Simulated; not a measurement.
# BaAlGe: element swaps in one structure

An exercise on one series of results from a longer session: the logs are not shown, and one member is left open.

Program: an electronic-structure code. Level of theory: DFT PBE, scalar-relativistic, plane waves, PAW. These are calculated values, not measurements.

1 further run of the same task is left out (set aside as unsound or not needed).

## The starting structure

It takes space group P-6m2 (No. 187, hexagonal). Conventional cell: a = 4.382 Å, b = 4.382 Å, c = 5.174 Å, α = 90.00°, β = 90.00°, γ = 120.00°. Ba (site symmetry -6m2) is surrounded by 6 Al at 3.62 Å and 6 Ge at 3.62 Å. Around Al (site symmetry -6m2) lie 3 Ge at 2.53 Å. Around Ge (site symmetry -6m2) lie 3 Al at 2.53 Å.

Coordinates:

```
Ba Al Ge
1.0
     4.38231    0.00000    0.00000
    -2.19115    3.79519    0.00000
     0.00000    0.00000    5.17370
Ba Al Ge
1 1 1
Direct
  0.00000 0.00000 0.00000
  0.66667 0.33333 0.50000
  0.33333 0.66667 0.50000
```

It goes back to an entry of the Materials Project, which need not be the stable form.

It is the result of an earlier relaxation at this level (volume 28.68 Å³/atom; gap on the mesh: none (metal)).

Set-up of the first run:

Contents of input.yaml:

```yaml
crystal:
  lattice:
    - [4.0960293882, 0.0, 0.0]
    - [-2.0480146941, 3.5472655049, 0.0]
    - [0.0, 0.0, 4.8357264274]
  atoms:
    - { symbol: Ba, position: [0.0, 0.0, 0.0] }
    - { symbol: Ga, position: [0.6666666667, 0.3333333333, 0.5] }
    - { symbol: C, position: [0.3333333333, 0.6666666667, 0.5] }
basis:
  ecutwfc: 420
kpoints:
  mp_grid: { grid: [6, 6, 4] }
hamiltonian:
  xc: pbe
scf:
  occupations: { method: gaussian, width: 0.1 }
output:
  forces: true
  stress: true
  eigenvalues: true
```

The run is started by

```console
> dft run input.yaml --threads 1 --pin off --max-ram 1331MiB --backend cpu --events-out ev --progress --plain --runs-dir out
```

Among the steps run: A first look at the start (BaGaC); Relaxing cell and atoms (BaGaC); Second relaxation, mesh chosen anew (BaGaC); Quick check of gap, pressure and forces (MgAlSn); Rough relaxation on the coarse mesh (MgAlSn); Relaxing cell and atoms (MgAlSn).

One of the session's tables, all rows but one given; the rest of the session is left out.

Lengths are those of the vectors of the cell that was run:

```
            swap  volume (Å³/atom)  a (Å)  b (Å)  c (Å)
            none             28.68  4.382  4.382  5.174
         Ge → Pb                 ?      ?      ?      ?
         Ba → Zn             17.81  4.621  4.621  2.890
 Al → Ga, Ge → C             19.35  3.588  3.588  5.205
Ba → Mg, Ge → Sn             22.21  5.018  5.018  3.055
```

Estimate the missing values for Ge → Pb.

**Answer.** volume (Å³/atom): 34.41; a (Å): 4.812; b (Å): 4.812; c (Å): 5.148. In the column «volume (Å³/atom)» it is the highest.

Lengths are those of the computed cell. Rows of earlier swaps come from the sessions before.

Wall times with 3 atoms in the input: PBE single point (2 runs), 4.6 to 7.1 s each; PBE cell relaxation (7 runs), 62 s to 4.4 min each. They ran on one thread (processor not recorded). Each time covers all that its run computed. The program was a development build.
